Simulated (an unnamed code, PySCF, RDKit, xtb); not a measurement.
# LiGeNHClO: a search for the lowest isomer, part 2 of 2

Task: start from the formula LiGeNHClO, draw up candidate structures, narrow them down in stages, and characterise the one that lies lowest at 400 K.

xtb, the unnamed code and PySCF; isolated molecules. Earlier steps stand in the parts before.

## Step 12: c193a at CCSD(T)/def2-SVP

input.yaml

```yaml
crystal:
  periodic: [false, false, false]
  atoms:
    - {symbol: Cl, position_ang: [-1.622582, 0.721272, 1.120189]}
    - {symbol: Ge, position_ang: [-0.177494, -0.002986, 2.870816]}
    - {symbol: Li, position_ang: [-0.225405, 2.469327, 1.650022]}
    - {symbol: N, position_ang: [0.057469, 1.860975, 3.417863]}
    - {symbol: O, position_ang: [1.064394, 1.373287, 2.438189]}
    - {symbol: H, position_ang: [0.561236, 1.989058, 4.299364]}
basis:
  gaussian: {orbitals: def2-SVP}
correlation: {method: ccsd_t, frozen_orbitals: {Cl: 5, "N": 1, H: 0, Ge: 9, Li: 0, O: 1}}
```

Run with:

```bash
$ dft run input.yaml --threads 1 --pin off --max-ram 2610MiB --events-out events.jsonl --progress --plain --runs-dir runs
```

Standard output (excerpt; [...] marks lines left out):

```text
Warning: RAYON_NUM_THREADS=1 ignored (pool sized by the plan → 1); use --threads N
Functional definition: HF
  name "HF"
[...]
928 factors; integrals over basis functions are off by at most 7.4e-4 eV
[...]
mean field -72702.07218379 eV, -2671.7518735199 hartree, gradient 1.3e-6 eV, S^2 0.000000; 0 other end points of the search recorded, 0 dependent functions left out
16 core orbitals not correlated: weight in the atoms' cores, before any rotation towards them, 1.000 or more for the frozen orbitals, at most 0.000 for the correlated occupied ones
reference -72702.07218379 eV, -2671.7518735199 hartree; 18, 18 occupied and 58, 58 virtual orbitals, 928 factors
second order -19.41921189 eV of doubles, -0.00000000 eV of singles
cycle   1  -19.12269847 eV  change    3.0e-1 eV  update   1.2e-1
[...]
cycle  10  -19.83883797 eV  change    2.7e-5 eV  update   2.8e-5
perturbative correction -0.63625567 eV, -0.0233819647 hartree
Total energy: -72722.54727743 eV, -2672.5043193326 hartree
```

It took 11 s on 1 thread of Arm Neoverse V1, shared host.

## Step 13: The ranking

Energies in kcal/mol from c138ar; G adds the thermal terms to the CCSD(T)/def2-SVP + MP2/def2-TZVPP - MP2/def2-SVP energy. The columns left of the relaxed level are at the tight-binding geometries, except for labels with r, relaxed at the screening level.

```csv
label,SMILES,spin,r2SCAN-D4/def2-SVP,PBE0-D3(BJ)/def2-SVP,HF/def2-SVP,MP2/def2-SVP,CCSD(T)/def2-SVP + MP2/def2-TZVPP - MP2/def2-SVP,G,share at equilibrium,T1
c138ar,[Cl][Ge]1[NH][Li][O]1 ‡,singlet,0.0,0.0,0.0,0.0,0.0,0.0,98.9 %,0.017
c185a,[NH][Ge]1[O][Li][Cl]1 ‡,singlet,5.8,3.6,5.5,2.9,4.4,3.6,1.1 %,0.018
c193a,[Cl]1[Li]2[NH]3[O]2[Ge]13 ‡,singlet,7.0,2.8,7.2,15.3,12.4,13.1,< 0.1 %,0.016
```

‡ marks the bonded skeleton alone, with all bonds drawn single: no Lewis structure was assigned that passes a check against the bond lengths.

Lowest found: c138ar, `[Cl][Ge]1[NH][Li][O]1` ‡, a singlet of point group Cs. Bond lengths: Cl1–Ge2 2.143 Å, Ge2–N4 1.732 Å, Li3–N4 1.959 Å, Ge2–O5 1.680 Å, Li3–O5 1.884 Å, N4–H6 1.016 Å. Some angles: Cl1–Ge2–N4 130.0°, Cl1–Ge2–O5 123.7°, N4–Ge2–O5 106.3°, N4–Li3–O5 90.6°, Ge2–N4–Li3 79.8°.

```xyz
6

Cl    0.1264   -1.8332    0.8803
Ge    0.8820    0.0078    0.0853
Li    1.5545    2.1112   -0.7857
N     2.4937    0.4407   -0.3786
O    -0.0731    1.3591   -0.2064
H     3.2523   -0.2295   -0.2889
```

‡ marks the bonded skeleton alone, with all bonds drawn single: no Lewis structure was assigned that passes a check against the bond lengths.

## Step 14: Density, orbitals and dipole (PBE0/def2-TZVPD)

input.yaml

```yaml
crystal:
  periodic: [false, false, false]
  atoms:
    - {symbol: Cl, position_ang: [0.126443, -1.833173, 0.880316]}
    - {symbol: Ge, position_ang: [0.882025, 0.007772, 0.085323]}
    - {symbol: Li, position_ang: [1.554533, 2.111185, -0.785698]}
    - {symbol: N, position_ang: [2.493673, 0.440693, -0.378591]}
    - {symbol: O, position_ang: [-0.073064, 1.359089, -0.206412]}
    - {symbol: H, position_ang: [3.252335, -0.229475, -0.288943]}
basis:
  gaussian:
    orbitals: def2-TZVPD
hamiltonian:
  xc: {name: PBE0}
output: {forces: true, orbitals: {seedname: orbitals}}
```

Run with:

```bash
$ dft run input.yaml --threads 1 --pin off --max-ram 2610MiB --events-out events.jsonl --progress --plain --runs-dir runs
```

Standard output (excerpt; [...] marks lines left out):

```text
Warning: RAYON_NUM_THREADS=1 ignored (pool sized by the plan → 1); use --threads N
Functional definition: PBE0
  name "PBE0"
[...]
1313 factors; their error is unknown
[...]
mean field -72787.64961407 eV, -2674.8967860760 hartree, gradient 2.4e-5 eV, S^2 0.000000; 0 other end points of the search recorded, 0 dependent functions left out
[...]
reference -72787.64966889 eV, -2674.8967880908 hartree; 34, 34 occupied and 169, 169 virtual orbitals, 1313 factors
[...]
Atom 1 at     0.882025     0.007772     0.085323 Å, force    -0.123649    -0.214705     0.099672 eV/Å
Atom 2 at     1.554533     2.111185    -0.785698 Å, force     0.023759     0.055869    -0.024389 eV/Å
Atom 3 at     2.493673     0.440693    -0.378591 Å, force     0.345025    -0.139326    -0.017543 eV/Å
Atom 4 at    -0.073064     1.359089    -0.206412 Å, force    -0.070752    -0.039583     0.027685 eV/Å
Atom 5 at     3.252335    -0.229475    -0.288943 Å, force    -0.235513     0.144417    -0.005376 eV/Å
Dipole moment:     0.536714     0.415294    -0.249953 e Å
```

Wall time 16 s (1 thread of Arm Neoverse V1, shared host); peak memory 0.56 GiB.

## Step 15: Frequencies after a tight-binding relaxation (GFN2-xTB)

start.xyz

```xyz
6
c138ar
Cl     0.126443    -1.833173     0.880316
Ge     0.882025     0.007772     0.085323
Li     1.554533     2.111185    -0.785698
N      2.493673     0.440693    -0.378591
O     -0.073064     1.359089    -0.206412
H      3.252335    -0.229475    -0.288943
```

Run with:

```bash
$ xtb start.xyz --gfn 2 --ohess tight
```

Standard output (excerpt; [...] marks lines left out):

```text
[...]
         ::                     SUMMARY                     ::
         :::::::::::::::::::::::::::::::::::::::::::::::::::::
         :: total energy             -14.341125321458 Eh    ::
         :: gradient norm              0.000156526072 Eh/a0 ::
         :: HOMO-LUMO gap              2.280698053131 eV    ::
         ::.................................................::
         :: SCC energy               -14.401254819799 Eh    ::
         :: -> isotropic ES            0.085803029183 Eh    ::
         :: -> anisotropic ES          0.000322640014 Eh    ::
         :: -> anisotropic XC          0.002399008271 Eh    ::
         :: -> dispersion             -0.004113825540 Eh    ::
         :: repulsion energy           0.060129498341 Eh    ::
         :: add. restraining           0.000000000000 Eh    ::
         :: total charge              -0.000000000000 e     ::
         :::::::::::::::::::::::::::::::::::::::::::::::::::::
[...]
          | TOTAL ENERGY              -14.341125321457 Eh   |
          | TOTAL ENTHALPY            -14.314675483747 Eh   |
          | TOTAL FREE ENERGY         -14.355404289275 Eh   |
          | GRADIENT NORM               0.000156570482 Eh/α |
[...]
```

## Step 16: Electronic excitations (TD-PBE0/def2-SVPD)

An in-house driver calls PySCF's response routines at TD-PBE0/def2-SVPD; it has no typed input.

Standard output:

```text
coarse grid: 31592 points
cycle   1  E = -2674.0621013430  dE = -4.857e-02  |g| = 1.134e+00  |ddm| = 3.356e+00
cycle   2  E = -2672.2957243863  dE =  1.766e+00  |g| = 2.893e+00  |ddm| = 4.075e+00
cycle   3  E = -2674.2759341367  dE = -1.980e+00  |g| = 4.752e-01  |ddm| = 3.189e+00
cycle   4  E = -2674.3104806931  dE = -3.455e-02  |g| = 2.990e-01  |ddm| = 7.222e-01
cycle   5  E = -2674.3290452227  dE = -1.856e-02  |g| = 8.174e-02  |ddm| = 3.152e-01
cycle   6  E = -2674.3307856018  dE = -1.740e-03  |g| = 1.703e-02  |ddm| = 1.089e-01
cycle   7  E = -2674.3308506664  dE = -6.506e-05  |g| = 5.615e-03  |ddm| = 2.483e-02
cycle   8  E = -2674.3308580133  dE = -7.347e-06  |g| = 6.319e-04  |ddm| = 6.001e-03
final grid: 63208 points
cycle   9  E = -2674.3307986748  dE =  1.607e-07  |g| = 1.159e-03  |ddm| = 2.097e-03
cycle  10  E = -2674.3307976270  dE =  1.048e-06  |g| = 2.519e-03  |ddm| = 3.495e-03
cycle  11  E = -2674.3307989519  dE = -1.325e-06  |g| = 2.023e-04  |ddm| = 2.361e-03
cycle  12  E = -2674.3307989610  dE = -9.029e-09  |g| = 6.278e-05  |ddm| = 2.596e-04
cycle  13  E = -2674.3307989619  dE = -9.472e-10  |g| = 1.220e-05  |ddm| = 6.840e-05
converged SCF energy = -2674.3307989619

Static polarisability (au): isotropic 61.966, principal 45.541 59.222 81.134

Singlet excitations
state   eV       nm        f      main configurations
  1   3.8976    318.1   0.00386   H->L 0.98
  2   5.1221    242.1   0.01717   H-1->L 0.88
  3   5.2279    237.2   0.00658   H->L+1 0.49, H-2->L 0.47
  4   5.6203    220.6   0.00499   H->L+2 0.95
  5   5.6356    220.0   0.02064   H-3->L 0.93
  6   5.9681    207.7   0.00099   H-1->L+1 0.98
  7   6.0285    205.7   0.20885   H-2->L 0.43, H->L+1 0.30
  8   6.3637    194.8   0.00161   H-2->L+1 0.97

Triplet excitations (Tamm-Dancoff, eV): 3.5335 4.1775 4.6604
```

The roots found:

```
excited state  energy (eV)  strength
            1        3.898    0.0039
            2        5.122    0.0172
            3        5.228    0.0066
            4        5.620    0.0050
            5        5.636    0.0206
            6        5.968    0.0010
            7        6.029    0.2089
            8        6.364    0.0016
```

## Step 17: NMR shieldings (GIAO PBE0/pcSseg-1)

An in-house driver calls PySCF's response routines at GIAO PBE0/pcSseg-1; it has no typed input.

Standard output:

```text
coarse grid: 31592 points
cycle   1  E = -2674.2539821360  dE = -6.996e-02  |g| = 1.438e+00  |ddm| = 2.636e+00
cycle   2  E = -2672.4096955403  dE =  1.844e+00  |g| = 3.114e+00  |ddm| = 3.344e+00
cycle   3  E = -2674.4679663170  dE = -2.058e+00  |g| = 6.716e-01  |ddm| = 2.889e+00
cycle   4  E = -2674.5452425316  dE = -7.728e-02  |g| = 3.190e-01  |ddm| = 6.471e-01
cycle   5  E = -2674.5623376666  dE = -1.710e-02  |g| = 1.376e-01  |ddm| = 3.284e-01
cycle   6  E = -2674.5668152212  dE = -4.478e-03  |g| = 2.618e-02  |ddm| = 1.306e-01
cycle   7  E = -2674.5669579204  dE = -1.427e-04  |g| = 7.559e-03  |ddm| = 2.563e-02
cycle   8  E = -2674.5669710777  dE = -1.316e-05  |g| = 8.881e-04  |ddm| = 6.742e-03
cycle   9  E = -2674.5669712666  dE = -1.889e-07  |g| = 2.022e-04  |ddm| = 1.052e-03
final grid: 63208 points
cycle  10  E = -2674.5669496886  dE = -1.794e-08  |g| = 3.063e-04  |ddm| = 6.382e-04
cycle  11  E = -2674.5669496171  dE =  7.150e-08  |g| = 6.414e-04  |ddm| = 7.146e-04
cycle  12  E = -2674.5669497093  dE = -9.220e-08  |g| = 8.660e-05  |ddm| = 4.939e-04
cycle  13  E = -2674.5669497108  dE = -1.514e-09  |g| = 2.532e-05  |ddm| = 7.858e-05
cycle  14  E = -2674.5669497109  dE = -9.095e-11  |g| = 6.141e-06  |ddm| = 1.877e-05
converged SCF energy = -2674.5669497109

GIAO shielding tensors (ppm)
atom      isotropic    diamagn.    paramagn.     s11        s22        s33       span
  0 Cl     766.311    1148.220    -381.910    545.255    725.352   1028.325    483.069
  1 Ge    1122.667    2757.696   -1635.029    864.874    919.472   1583.654    718.780
  2 Li      88.887     100.302     -11.414     79.774     92.260     94.628     14.854
  3 N      135.643     323.220    -187.578     28.157    160.875    217.896    189.738
  4 O       82.880     395.573    -312.693    -18.407     85.360    181.687    200.094
  5 H       28.056      30.747      -2.692     22.572     22.962     38.633     16.061
```

Isotropic shieldings (absolute, not shifts):

```
atoms  shielding (ppm)
  Cl1            766.3
  Ge2           1122.7
  Li3             88.9
   N4            135.6
   O5             82.9
   H6            28.06
```

## Step 18: The cation at the same geometry (PBE0/def2-TZVPD)

Edit input.yaml of step 14 so:

```diff
@@ -10,6 +10,5 @@
 basis:
-  gaussian:
-    orbitals: def2-TZVPD
-hamiltonian:
-  xc: {name: PBE0}
-output: {forces: true, orbitals: {seedname: orbitals}}
+  gaussian: {orbitals: def2-TZVPD}
+total_charge: 1
+magnetization: {spin_polarized: true, initial_magnetization: 1}
+hamiltonian: {xc: {name: PBE0}}
```

Run with:

```bash
$ dft run input.yaml --threads 1 --pin off --max-ram 2610MiB --events-out events.jsonl --progress --plain --runs-dir runs
```

Standard output (excerpt; [...] marks lines left out):

```text
Warning: RAYON_NUM_THREADS=1 ignored (pool sized by the plan → 1); use --threads N
Functional definition: PBE0
  name "PBE0"
[...]
1313 factors; their error is unknown
[...]
mean field -72778.69401086 eV, -2674.5676737286 hartree, gradient 4.4e-5 eV, S^2 0.787457; 4 other end points of the search recorded, 0 dependent functions left out
reference -72778.69405863 eV, -2674.5676754840 hartree; 34, 33 occupied and 169, 170 virtual orbitals, 1313 factors
Total energy: -72778.69405863 eV, -2674.5676754840 hartree
```

It took 31 s on 1 thread of Arm Neoverse V1, shared host; peak memory 0.71 GiB.

Difference from the parent: 8.96 eV.

## Step 19: The anion at the same geometry (PBE0/def2-TZVPD)

input.yaml

```yaml
crystal:
  periodic: [false, false, false]
  atoms:
    - {symbol: Cl, position_ang: [0.126443, -1.833173, 0.880316]}
    - {symbol: Ge, position_ang: [0.882025, 0.007772, 0.085323]}
    - {symbol: Li, position_ang: [1.554533, 2.111185, -0.785698]}
    - {symbol: "N", position_ang: [2.493673, 0.440693, -0.378591]}
    - {symbol: O, position_ang: [-0.073064, 1.359089, -0.206412]}
    - {symbol: H, position_ang: [3.252335, -0.229475, -0.288943]}
basis:
  gaussian:
    orbitals: def2-TZVPD
magnetization:
  spin_polarized: true
  initial_magnetization: 1
hamiltonian:
  xc: pbe0
total_charge: -1
scf:
  lower_state_search: "off"
```

Run with:

```bash
$ dft run input.yaml --threads 1 --pin off --max-ram 2610MiB --events-out events.jsonl --progress --plain --runs-dir runs
```

Standard output (excerpt; [...] marks lines left out):

```text
Warning: RAYON_NUM_THREADS=1 ignored (pool sized by the plan → 1); use --threads N
Functional definition: PBE0
  name "PBE0"
[...]
1313 factors; their error is unknown
[...]
mean field -72787.98162604 eV, -2674.9089872911 hartree, gradient 2.1e-6 eV, S^2 0.752013; 0 other end points of the search recorded, 0 dependent functions left out
reference -72787.98167465 eV, -2674.9089890774 hartree; 35, 34 occupied and 168, 169 virtual orbitals, 1313 factors
Total energy: -72787.98167465 eV, -2674.9089890774 hartree
Checks for a lower state left out: stability, starts, cluster_reference, orbital_swaps, neighbouring_geometries, increment
```

It took 16 s on 1 thread of Arm Neoverse V1, shared host; peak memory 0.6 GiB.

Parent less the species with the added electron: 0.33 eV.

## Step 20: The triplet at the same geometry (PBE0/def2-TZVPD)

Edit input.yaml of step 19 so:

```diff
@@ -10,11 +10,4 @@
 basis:
-  gaussian:
-    orbitals: def2-TZVPD
-magnetization:
-  spin_polarized: true
-  initial_magnetization: 1
-hamiltonian:
-  xc: pbe0
-total_charge: -1
-scf:
-  lower_state_search: "off"
+  gaussian: {orbitals: def2-TZVPD}
+magnetization: {spin_polarized: true, initial_magnetization: 2}
+hamiltonian: {xc: {name: PBE0}}
```

Run with:

```bash
$ dft run input.yaml --threads 1 --pin off --max-ram 2610MiB --events-out events.jsonl --progress --plain --runs-dir runs
```

Standard output (excerpt; [...] marks lines left out):

```text
Warning: RAYON_NUM_THREADS=1 ignored (pool sized by the plan → 1); use --threads N
Functional definition: PBE0
  name "PBE0"
[...]
1313 factors; their error is unknown
[...]
mean field -72784.12138811 eV, -2674.7671261635 hartree, gradient 2.5e-5 eV, S^2 2.020225; 6 other end points of the search recorded, 0 dependent functions left out
reference -72784.12143607 eV, -2674.7671279262 hartree; 35, 33 occupied and 168, 170 virtual orbitals, 1313 factors
Total energy: -72784.12143607 eV, -2674.7671279262 hartree
```

Wall time 44 s (1 thread of Arm Neoverse V1, shared host); peak memory 0.71 GiB.

It lies 3.53 eV above the singlet.

## Step 21: Summary of results

What follows sums up all 2 parts.

| quantity | value |
| --- | --- |
| lowest structure found | [Cl][Ge]1[NH][Li][O]1 ‡, singlet, Cs |
| next finalist | [NH][Ge]1[O][Li][Cl]1 ‡, singlet, 3.6 kcal/mol higher in G |
| share at equilibrium, among the finalists | 98.9 % |
| funnel | 73 starts, 33 minima at GFN2-xTB, 12 screening runs, 3 rescued, 5 relaxed, 3 ranked |
| harmonic wavenumbers, lowest and highest (PBE0-D3(BJ)/def2-SVP) | 108 and 3643 cm⁻¹ |
| rotational constants, same geometry | 0.2747, 0.07392, 0.05824 cm⁻¹ |
| dipole moment (PBE0/def2-TZVPD) | 3.47 D |
| HOMO energy (PBE0/def2-TZVPD) | -7.03 eV |
| LUMO energy (PBE0/def2-TZVPD) | -1.60 eV |
| HOMO–LUMO gap (PBE0/def2-TZVPD) | 5.43 eV |
| lowest excitation (TD-PBE0/def2-SVPD) | 3.90 eV (f = 0.004) |
| strongest of the states computed, same level | 6.03 eV (f = 0.209) |
| lowest triplet excitation, same level, Tamm-Dancoff | 3.53 eV |
| vertical ionisation energy | 8.96 eV |
| vertical electron affinity | 0.33 eV |
| vertical triplet less singlet | +3.53 eV |

What this shows: The lowest structure found is `[Cl][Ge]1[NH][Li][O]1` ‡. The next finalist is drawn with the same bonds, or is the same ion pair with the metal elsewhere. r2SCAN-D4/def2-SVP, PBE0-D3(BJ)/def2-SVP, HF/def2-SVP and MP2/def2-SVP already put its bonding pattern lowest among the structures in one piece. The search is not exhaustive (a finite list of starts, one conformer a finalist), so a lower isomer can't be ruled out. Patterns outside the rules of the enumeration were met only by chance. Bonds to the alkali or alkaline-earth atom are largely ionic, and its place along soft bends is ill-defined.

‡ marks the bonded skeleton alone, with all bonds drawn single: no Lewis structure was assigned that passes a check against the bond lengths.
